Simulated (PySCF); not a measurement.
# C3H10Si2: core binding energies at several levels of theory, part 2 of 3

PySCF 2.14.0. Atoms count from 0. Earlier steps stand in the parts before.

## (6) Core holes by ΔSCF: PBE, X2C

What the job is given:

```
{"job": {"kind": "xps", "xc": "PBE"}, "charge": 0, "multiplicity": 1}
C      1.962305    -0.209560    -0.881519
Si     0.689877    -0.318592     0.492801
C     -0.898786    -1.240008    -0.028454
Si    -1.819959     0.421491     0.098537
C     -0.273069     1.305582     0.769718
H      2.390192    -1.200122    -1.099538
H      1.496722     0.170976    -1.804444
H      2.786811     0.467987    -0.610129
H      1.317612    -0.861739     1.740510
H     -1.243792    -2.002123     0.687328
H     -0.872205    -1.697407    -1.029399
H     -2.987414     0.416292     1.035477
H     -2.274029     0.947638    -1.227264
H     -0.356821     1.604217     1.826477
H      0.075435     2.176830     0.194503
```

With the program's defaults for keys left out, this is: delta-SCF UKS PBE, pcX-2 on the ionised atom, pcseg-1 elsewhere, spin-free X2C.

The log of the run:

```text
ground state, core basis on atom 0 (C), 159 functions
  cycle   1  E = -699.84050814  |g| = 7.14e-01
  cycle   2  E = -699.58597192  |g| = 1.16e+00
  cycle   3  E = -699.97399961  |g| = 9.65e-02
  cycle   4  E = -699.97672300  |g| = 4.51e-02
  cycle   5  E = -699.97723161  |g| = 1.21e-02
  cycle   6  E = -699.97727232  |g| = 3.11e-03
  cycle   7  E = -699.97727639  |g| = 3.82e-04
  E(ground) = -699.97717614 Eh
hole in C 1s of atom 0
  cycle   1  E = -688.78151609  |g| = 1.52e+00
  cycle   2  E = -687.86155677  |g| = 1.98e+00
  cycle   3  E = -689.28667382  |g| = 3.51e-01
  cycle   4  E = -689.32289925  |g| = 2.00e-01
  cycle   5  E = -689.34492798  |g| = 5.31e-02
  cycle   6  E = -689.34637828  |g| = 1.08e-02
  cycle   7  E = -689.34644822  |g| = 2.56e-03
  cycle   8  E = -689.34645303  |g| = 5.45e-04
  cycle   9  E = -689.34645325  |g| = 1.99e-04
  E(ion) = -689.34637767 Eh   <S^2> = 0.7605   hole on atom = 1.000   binding energy = 289.279 eV
ground state, core basis on atom 1 (Si), 170 functions
  cycle   1  E = -700.04667835  |g| = 2.68e-01
  cycle   2  E = -700.04665798  |g| = 4.64e-02
  cycle   3  E = -700.04654051  |g| = 4.24e-02
  cycle   4  E = -700.04690300  |g| = 9.74e-03
  cycle   5  E = -700.04692854  |g| = 2.30e-03
  cycle   6  E = -700.04692884  |g| = 1.23e-04
  E(ground) = -700.04724289 Eh
hole in Si 1s of atom 1
  cycle   1  E = -631.23295951  |g| = 4.42e+00
  cycle   2  E = -630.93923411  |g| = 2.45e+00
  cycle   3  E = -631.69387069  |g| = 9.91e-01
  cycle   4  E = -632.25173025  |g| = 3.58e-01
  cycle   5  E = -632.32532708  |g| = 8.30e-02
  cycle   6  E = -632.32763035  |g| = 5.22e-02
  cycle   7  E = -632.32911488  |g| = 6.49e-03
  cycle   8  E = -632.32913633  |g| = 2.87e-03
  cycle   9  E = -632.32914016  |g| = 5.15e-04
  cycle  10  E = -632.32913952  |g| = 6.70e-05
  E(ion) = -632.32938819 Eh   <S^2> = 0.7515   hole on atom = 1.000   binding energy = 1842.697 eV
hole in Si 2p of atom 1
  cycle   1  E = -695.82119493  |g| = 1.24e+00
  cycle   2  E = -695.42409716  |g| = 1.37e+00
  cycle   3  E = -696.09624633  |g| = 3.13e-01
  cycle   4  E = -696.15554231  |g| = 1.00e-01
  cycle   5  E = -696.15922045  |g| = 6.13e-02
  cycle   6  E = -696.16136412  |g| = 5.34e-03
  cycle   7  E = -696.16137494  |g| = 2.48e-03
  cycle   8  E = -696.16137716  |g| = 4.56e-04
  E(ion) = -696.16164504 Eh   <S^2> = 0.7517   hole on atom = 1.002   binding energy = 105.733 eV
  2p3/2 = 105.533 eV   2p1/2 = 106.156 eV
ground state, core basis on atom 2 (C), 159 functions
  cycle   1  E = -699.97836478  |g| = 7.38e-02
  cycle   2  E = -699.97821597  |g| = 3.07e-02
  cycle   3  E = -699.97812504  |g| = 3.59e-02
  cycle   4  E = -699.97848399  |g| = 5.50e-03
  cycle   5  E = -699.97849309  |g| = 4.68e-04
  E(ground) = -699.97864638 Eh
hole in C 1s of atom 2
  cycle   1  E = -688.79254565  |g| = 1.53e+00
  cycle   2  E = -687.68395353  |g| = 2.10e+00
  cycle   3  E = -689.31535162  |g| = 3.56e-01
  cycle   4  E = -689.36085405  |g| = 1.60e-01
  cycle   5  E = -689.37321492  |g| = 5.84e-02
  cycle   6  E = -689.37498886  |g| = 1.02e-02
  cycle   7  E = -689.37504131  |g| = 4.05e-03
  cycle   8  E = -689.37504857  |g| = 1.24e-03
  cycle   9  E = -689.37505080  |g| = 3.08e-04
  E(ion) = -689.37519562 Eh   <S^2> = 0.7614   hole on atom = 1.000   binding energy = 288.535 eV
ground state, core basis on atom 3 (Si), 170 functions
  cycle   1  E = -700.04517902  |g| = 2.67e-01
  cycle   2  E = -700.04515659  |g| = 4.62e-02
  cycle   3  E = -700.04497671  |g| = 4.54e-02
  cycle   4  E = -700.04537636  |g| = 1.32e-02
  cycle   5  E = -700.04542306  |g| = 2.10e-03
  cycle   6  E = -700.04542410  |g| = 1.73e-04
  E(ground) = -700.04577341 Eh
hole in Si 1s of atom 3
  cycle   1  E = -631.22977150  |g| = 4.42e+00
  cycle   2  E = -631.01134367  |g| = 2.40e+00
  cycle   3  E = -631.75898424  |g| = 9.34e-01
  cycle   4  E = -632.24071928  |g| = 3.66e-01
  cycle   5  E = -632.31460078  |g| = 1.25e-01
  cycle   6  E = -632.32253978  |g| = 4.16e-02
  cycle   7  E = -632.32342847  |g| = 9.37e-03
  cycle   8  E = -632.32347253  |g| = 3.08e-03
  cycle   9  E = -632.32347844  |g| = 5.48e-04
  cycle  10  E = -632.32347854  |g| = 1.19e-04
  E(ion) = -632.32380776 Eh   <S^2> = 0.7515   hole on atom = 1.000   binding energy = 1842.809 eV
hole in Si 2p of atom 3
  cycle   1  E = -695.81738215  |g| = 1.24e+00
  cycle   2  E = -695.46724658  |g| = 1.32e+00
  cycle   3  E = -696.09043252  |g| = 3.08e-01
  cycle   4  E = -696.14674618  |g| = 1.23e-01
  cycle   5  E = -696.15310761  |g| = 6.46e-02
  cycle   6  E = -696.15550970  |g| = 7.00e-03
  cycle   7  E = -696.15553114  |g| = 2.66e-03
  cycle   8  E = -696.15553555  |g| = 6.62e-04
  cycle   9  E = -696.15553530  |g| = 1.04e-04
  E(ion) = -696.15587409 Eh   <S^2> = 0.7521   hole on atom = 1.002   binding energy = 105.850 eV
  2p3/2 = 105.646 eV   2p1/2 = 106.269 eV
```

Wall time 47 s (1 thread of Arm Neoverse N1, shared host); peak memory 0.66 GiB.

The holes in one table. −ε is the ground-state orbital energy:

```csv
hole,stands for,environment,ΔSCF (eV; 2p as the shell's mean),−ε (eV),⟨S²⟩
C1s on C0,C0,methyl carbon bonded to Si,289.28,268.8,0.760
Si1s on Si1,Si1,"silicon bonded to 3 C, H, in a 4-membered ring",1842.70,1783.2,0.751
Si2p on Si1,Si1,"silicon bonded to 3 C, H, in a 4-membered ring",105.74,93.7,0.752
C1s on C2,"C2, C4",sp3 CH2 bonded to 2 Si,288.53,268.5,0.761
Si1s on Si3,Si3,"silicon bonded to 2 C, 2 H, in a 4-membered ring",1842.81,1783.3,0.752
Si2p on Si3,Si3,"silicon bonded to 2 C, 2 H, in a 4-membered ring",105.85,93.8,0.752
```

Each hole run stands for the others of its class of like atoms.

With the spin-orbit splitting: Si1 2p3/2 105.53, 2p1/2 106.16 eV; Si3 2p3/2 105.65, 2p1/2 106.27 eV. The table gives each 2p level as the mean over the whole 2p shell (two parts 2p3/2, one part 2p1/2), which differs a little from the single hole in the log.

## (7) Core holes by ΔSCF: HF, X2C

Same as in step 6 but for these lines:

```diff
@@ -1,2 +1,2 @@
-{"job": {"kind": "xps", "xc": "PBE"}, "charge": 0, "multiplicity": 1}
+{"job": {"kind": "xps", "xc": "HF"}, "charge": 0, "multiplicity": 1}
 C      1.962305    -0.209560    -0.881519
```

Level: delta-SCF UKS HF, pcX-2 on the ionised atom, pcseg-1 elsewhere, spin-free X2C.

The log of the run:

```text
ground state, core basis on atom 0 (C), 159 functions
  cycle   1  E = -698.33604508  |g| = 3.42e-01
  cycle   2  E = -698.38576295  |g| = 8.73e-02
  cycle   3  E = -698.38988315  |g| = 1.71e-02
  cycle   4  E = -698.38999526  |g| = 3.37e-03
  cycle   5  E = -698.39000206  |g| = 9.74e-04
  cycle   6  E = -698.39000256  |g| = 3.23e-04
  E(ground) = -698.39000256 Eh
hole in C 1s of atom 0
  cycle   1  E = -687.17568565  |g| = 1.49e+00
  cycle   2  E = -687.54157852  |g| = 7.57e-01
  cycle   3  E = -687.73080081  |g| = 9.78e-02
  cycle   4  E = -687.73488958  |g| = 2.05e-02
  cycle   5  E = -687.73542221  |g| = 1.32e-02
  cycle   6  E = -687.73574748  |g| = 6.60e-03
  cycle   7  E = -687.73585270  |g| = 1.82e-03
  cycle   8  E = -687.73586001  |g| = 4.20e-04
  E(ion) = -687.73586001 Eh   <S^2> = 0.7837   hole on atom = 1.000   binding energy = 289.914 eV
ground state, core basis on atom 1 (Si), 170 functions
  cycle   1  E = -698.46135271  |g| = 7.32e-02
  cycle   2  E = -698.46157150  |g| = 7.76e-03
  cycle   3  E = -698.46158364  |g| = 2.48e-03
  cycle   4  E = -698.46158548  |g| = 6.65e-04
  cycle   5  E = -698.46158570  |g| = 1.75e-04
  E(ground) = -698.46158570 Eh
hole in Si 1s of atom 1
  cycle   1  E = -629.53098617  |g| = 4.32e+00
  cycle   2  E = -630.46071818  |g| = 1.04e+00
  cycle   3  E = -630.58686692  |g| = 1.15e-01
  cycle   4  E = -630.59228862  |g| = 2.76e-02
  cycle   5  E = -630.59273428  |g| = 5.74e-03
  cycle   6  E = -630.59278913  |g| = 2.47e-03
  cycle   7  E = -630.59280296  |g| = 1.41e-03
  cycle   8  E = -630.59280824  |g| = 7.49e-04
  cycle   9  E = -630.59281016  |g| = 2.28e-04
  E(ion) = -630.59281016 Eh   <S^2> = 0.7552   hole on atom = 1.000   binding energy = 1846.803 eV
hole in Si 2p of atom 1
  cycle   1  E = -694.24377234  |g| = 1.22e+00
  cycle   2  E = -694.52346579  |g| = 4.42e-01
  cycle   3  E = -694.57308293  |g| = 4.17e-02
  cycle   4  E = -694.57424730  |g| = 1.52e-02
  cycle   5  E = -694.57449925  |g| = 6.48e-03
  cycle   6  E = -694.57460071  |g| = 3.28e-03
  cycle   7  E = -694.57463359  |g| = 1.55e-03
  cycle   8  E = -694.57464051  |g| = 5.52e-04
  cycle   9  E = -694.57464128  |g| = 1.77e-04
  E(ion) = -694.57464128 Eh   <S^2> = 0.7640   hole on atom = 1.002   binding energy = 105.769 eV
  2p3/2 = 105.582 eV   2p1/2 = 106.177 eV
ground state, core basis on atom 2 (C), 159 functions
  cycle   1  E = -698.39308148  |g| = 2.79e-02
  cycle   2  E = -698.39318659  |g| = 4.39e-03
  cycle   3  E = -698.39319281  |g| = 1.81e-03
  cycle   4  E = -698.39319385  |g| = 3.94e-04
  E(ground) = -698.39319385 Eh
hole in C 1s of atom 2
  cycle   1  E = -687.19498660  |g| = 1.50e+00
  cycle   2  E = -687.53534504  |g| = 8.27e-01
  cycle   3  E = -687.76764608  |g| = 1.06e-01
  cycle   4  E = -687.77255276  |g| = 2.08e-02
  cycle   5  E = -687.77311119  |g| = 1.32e-02
  cycle   6  E = -687.77344050  |g| = 6.69e-03
  cycle   7  E = -687.77355124  |g| = 1.87e-03
  cycle   8  E = -687.77355874  |g| = 5.35e-04
  cycle   9  E = -687.77355913  |g| = 2.09e-04
  E(ion) = -687.77355913 Eh   <S^2> = 0.7861   hole on atom = 1.000   binding energy = 288.975 eV
ground state, core basis on atom 3 (Si), 170 functions
  cycle   1  E = -698.45983545  |g| = 7.30e-02
  cycle   2  E = -698.46003885  |g| = 8.15e-03
  cycle   3  E = -698.46005195  |g| = 3.08e-03
  cycle   4  E = -698.46005467  |g| = 7.15e-04
  cycle   5  E = -698.46005494  |g| = 1.92e-04
  E(ground) = -698.46005494 Eh
hole in Si 1s of atom 3
  cycle   1  E = -629.52610343  |g| = 4.32e+00
  cycle   2  E = -630.46568328  |g| = 1.03e+00
  cycle   3  E = -630.58098861  |g| = 1.01e-01
  cycle   4  E = -630.58476727  |g| = 2.29e-02
  cycle   5  E = -630.58507591  |g| = 5.60e-03
  cycle   6  E = -630.58512704  |g| = 2.72e-03
  cycle   7  E = -630.58514155  |g| = 1.64e-03
  cycle   8  E = -630.58514937  |g| = 7.99e-04
  cycle   9  E = -630.58515172  |g| = 2.45e-04
  E(ion) = -630.58515172 Eh   <S^2> = 0.7554   hole on atom = 1.000   binding energy = 1846.970 eV
hole in Si 2p of atom 3
  cycle   1  E = -694.23918774  |g| = 1.21e+00
  cycle   2  E = -694.52494480  |g| = 4.23e-01
  cycle   3  E = -694.56585100  |g| = 3.59e-02
  cycle   4  E = -694.56674582  |g| = 1.38e-02
  cycle   5  E = -694.56696551  |g| = 6.57e-03
  cycle   6  E = -694.56707027  |g| = 3.52e-03
  cycle   7  E = -694.56710575  |g| = 1.85e-03
  cycle   8  E = -694.56711679  |g| = 6.18e-04
  cycle   9  E = -694.56711784  |g| = 1.78e-04
  E(ion) = -694.56711784 Eh   <S^2> = 0.7648   hole on atom = 1.002   binding energy = 105.932 eV
  2p3/2 = 105.748 eV   2p1/2 = 106.343 eV
```

It took 54 s on 1 thread of Arm Neoverse N1, shared host; peak memory 0.71 GiB.

The holes in one table. −ε is the ground-state orbital energy:

```csv
hole,stands for,environment,ΔSCF (eV; 2p as the shell's mean),−ε (eV),⟨S²⟩
C1s on C0,C0,methyl carbon bonded to Si,289.91,305.2,0.784
Si1s on Si1,Si1,"silicon bonded to 3 C, H, in a 4-membered ring",1846.80,1875.7,0.755
Si2p on Si1,Si1,"silicon bonded to 3 C, H, in a 4-membered ring",105.78,114.8,0.764
C1s on C2,"C2, C4",sp3 CH2 bonded to 2 Si,288.97,304.7,0.786
Si1s on Si3,Si3,"silicon bonded to 2 C, 2 H, in a 4-membered ring",1846.97,1875.8,0.755
Si2p on Si3,Si3,"silicon bonded to 2 C, 2 H, in a 4-membered ring",105.95,114.9,0.765
```

Each hole run stands for the others of its class of like atoms.

With the spin-orbit splitting: Si1 2p3/2 105.58, 2p1/2 106.18 eV; Si3 2p3/2 105.75, 2p1/2 106.34 eV. The table gives each 2p level as the mean over the whole 2p shell (two parts 2p3/2, one part 2p1/2), which differs a little from the single hole in the log.

## (8) Core holes by ΔSCF: SCAN, X2C

Same as in step 7 but for these lines:

```diff
@@ -1,2 +1,2 @@
-{"job": {"kind": "xps", "xc": "HF"}, "charge": 0, "multiplicity": 1}
+{"job": {"kind": "xps", "basis": "pcX-1"}, "charge": 0, "multiplicity": 1}
 C      1.962305    -0.209560    -0.881519
```

With the program's defaults for keys left out, this is: delta-SCF UKS SCAN, pcX-1 on the ionised atom, pcseg-1 elsewhere, spin-free X2C.

The log of the run:

```text
ground state, core basis on atom 0 (C), 138 functions
  cycle   1  E = -700.23958066  |g| = 6.75e-01
  cycle   2  E = -700.10686123  |g| = 9.27e-01
  cycle   3  E = -700.35939758  |g| = 7.25e-02
  cycle   4  E = -700.36100658  |g| = 3.24e-02
  cycle   5  E = -700.36128044  |g| = 8.89e-03
  cycle   6  E = -700.36129948  |g| = 3.00e-03
  cycle   7  E = -700.36130205  |g| = 5.56e-04
  cycle   8  E = -700.36130212  |g| = 8.88e-05
  E(ground) = -700.43047763 Eh
hole in C 1s of atom 0
  cycle   1  E = -689.13430193  |g| = 1.50e+00
  cycle   2  E = -688.56838968  |g| = 1.71e+00
  cycle   3  E = -689.65509953  |g| = 3.25e-01
  cycle   4  E = -689.69184964  |g| = 1.26e-01
  cycle   5  E = -689.70049279  |g| = 4.30e-02
  cycle   6  E = -689.70150916  |g| = 8.12e-03
  cycle   7  E = -689.70154880  |g| = 2.74e-03
  cycle   8  E = -689.70155452  |g| = 8.94e-04
  cycle   9  E = -689.70155684  |g| = 4.23e-04
  E(ion) = -689.76953170 Eh   <S^2> = 0.7670   hole on atom = 1.000   binding energy = 290.099 eV
ground state, core basis on atom 1 (Si), 150 functions
  cycle   1  E = -700.45857863  |g| = 1.83e-01
  cycle   2  E = -700.45838373  |g| = 5.14e-02
  cycle   3  E = -700.45827048  |g| = 5.03e-02
  cycle   4  E = -700.45897240  |g| = 6.35e-03
  cycle   5  E = -700.45898146  |g| = 1.53e-03
  cycle   6  E = -700.45898151  |g| = 1.43e-04
  E(ground) = -700.48628855 Eh
hole in Si 1s of atom 1
  cycle   1  E = -631.54180460  |g| = 4.35e+00
  cycle   2  E = -631.62746652  |g| = 2.13e+00
  cycle   3  E = -632.22840439  |g| = 7.73e-01
  cycle   4  E = -632.57436612  |g| = 2.34e-01
  cycle   5  E = -632.60697750  |g| = 4.82e-02
  cycle   6  E = -632.60750411  |g| = 3.67e-02
  cycle   7  E = -632.60828783  |g| = 4.15e-03
  cycle   8  E = -632.60829241  |g| = 2.83e-03
  cycle   9  E = -632.60829726  |g| = 4.60e-04
  E(ion) = -632.64380433 Eh   <S^2> = 0.7524   hole on atom = 1.000   binding energy = 1846.088 eV
hole in Si 2p of atom 1
  cycle   1  E = -696.19911850  |g| = 1.24e+00
  cycle   2  E = -696.01891439  |g| = 1.14e+00
  cycle   3  E = -696.48802992  |g| = 2.54e-01
  cycle   4  E = -696.52772922  |g| = 6.58e-02
  cycle   5  E = -696.52961533  |g| = 3.44e-02
  cycle   6  E = -696.53030927  |g| = 4.36e-03
  cycle   7  E = -696.53031879  |g| = 2.28e-03
  cycle   8  E = -696.53032148  |g| = 4.30e-04
  E(ion) = -696.56872461 Eh   <S^2> = 0.7518   hole on atom = 1.002   binding energy = 106.602 eV
  2p3/2 = 106.386 eV   2p1/2 = 107.006 eV
ground state, core basis on atom 2 (C), 138 functions
  cycle   1  E = -700.36059028  |g| = 4.54e-02
  cycle   2  E = -700.36026176  |g| = 5.47e-02
  cycle   3  E = -700.36108710  |g| = 8.46e-03
  cycle   4  E = -700.36110394  |g| = 3.78e-03
  cycle   5  E = -700.36110983  |g| = 2.87e-04
  E(ground) = -700.43057565 Eh
hole in C 1s of atom 2
  cycle   1  E = -689.14491257  |g| = 1.51e+00
  cycle   2  E = -688.40689716  |g| = 1.83e+00
  cycle   3  E = -689.67774367  |g| = 3.46e-01
  cycle   4  E = -689.72409235  |g| = 1.06e-01
  cycle   5  E = -689.72927101  |g| = 4.67e-02
  cycle   6  E = -689.73046367  |g| = 7.92e-03
  cycle   7  E = -689.73049656  |g| = 3.53e-03
  cycle   8  E = -689.73050698  |g| = 1.35e-03
  cycle   9  E = -689.73050775  |g| = 6.60e-04
  cycle  10  E = -689.73050863  |g| = 1.85e-04
  E(ion) = -689.79850389 Eh   <S^2> = 0.7683   hole on atom = 1.000   binding energy = 289.313 eV
ground state, core basis on atom 3 (Si), 150 functions
  cycle   1  E = -700.45880363  |g| = 1.83e-01
  cycle   2  E = -700.45844813  |g| = 5.65e-02
  cycle   3  E = -700.45808134  |g| = 6.26e-02
  cycle   4  E = -700.45920291  |g| = 6.76e-03
  cycle   5  E = -700.45920936  |g| = 1.03e-03
  cycle   6  E = -700.45921295  |g| = 1.72e-04
  E(ground) = -700.48658086 Eh
hole in Si 1s of atom 3
  cycle   1  E = -631.54066951  |g| = 4.35e+00
  cycle   2  E = -631.68907473  |g| = 2.09e+00
  cycle   3  E = -632.27834971  |g| = 7.16e-01
  cycle   4  E = -632.56718479  |g| = 2.40e-01
  cycle   5  E = -632.60104456  |g| = 6.93e-02
  cycle   6  E = -632.60329612  |g| = 3.25e-02
  cycle   7  E = -632.60388795  |g| = 5.45e-03
  cycle   8  E = -632.60389961  |g| = 3.39e-03
  cycle   9  E = -632.60390567  |g| = 5.41e-04
  cycle  10  E = -632.60390625  |g| = 1.69e-04
  E(ion) = -632.63990004 Eh   <S^2> = 0.7524   hole on atom = 1.000   binding energy = 1846.202 eV
hole in Si 2p of atom 3
  cycle   1  E = -696.19763649  |g| = 1.23e+00
  cycle   2  E = -696.05855401  |g| = 1.10e+00
  cycle   3  E = -696.48807415  |g| = 2.39e-01
  cycle   4  E = -696.52272421  |g| = 8.15e-02
  cycle   5  E = -696.52578734  |g| = 3.97e-02
  cycle   6  E = -696.52672874  |g| = 4.80e-03
  cycle   7  E = -696.52673858  |g| = 2.80e-03
  cycle   8  E = -696.52674301  |g| = 5.85e-04
  cycle   9  E = -696.52674402  |g| = 2.10e-04
  E(ion) = -696.56573098 Eh   <S^2> = 0.7526   hole on atom = 1.002   binding energy = 106.692 eV
  2p3/2 = 106.497 eV   2p1/2 = 107.118 eV
```

It took 57 s on 1 thread of Arm Neoverse N1, shared host; peak memory 0.5 GiB.

The holes in one table. −ε is the ground-state orbital energy:

```csv
hole,stands for,environment,ΔSCF (eV; 2p as the shell's mean),−ε (eV),⟨S²⟩
C1s on C0,C0,methyl carbon bonded to Si,290.10,273.1,0.767
Si1s on Si1,Si1,"silicon bonded to 3 C, H, in a 4-membered ring",1846.09,1793.1,0.752
Si2p on Si1,Si1,"silicon bonded to 3 C, H, in a 4-membered ring",106.59,96.0,0.752
C1s on C2,"C2, C4",sp3 CH2 bonded to 2 Si,289.31,272.8,0.768
Si1s on Si3,Si3,"silicon bonded to 2 C, 2 H, in a 4-membered ring",1846.20,1793.2,0.752
Si2p on Si3,Si3,"silicon bonded to 2 C, 2 H, in a 4-membered ring",106.70,96.0,0.753
```

Each hole run stands for the others of its class of like atoms.

With the spin-orbit splitting: Si1 2p3/2 106.39, 2p1/2 107.01 eV; Si3 2p3/2 106.50, 2p1/2 107.12 eV. The table gives each 2p level as the mean over the whole 2p shell (two parts 2p3/2, one part 2p1/2), which differs a little from the single hole in the log.

[end of part 2 of 3]
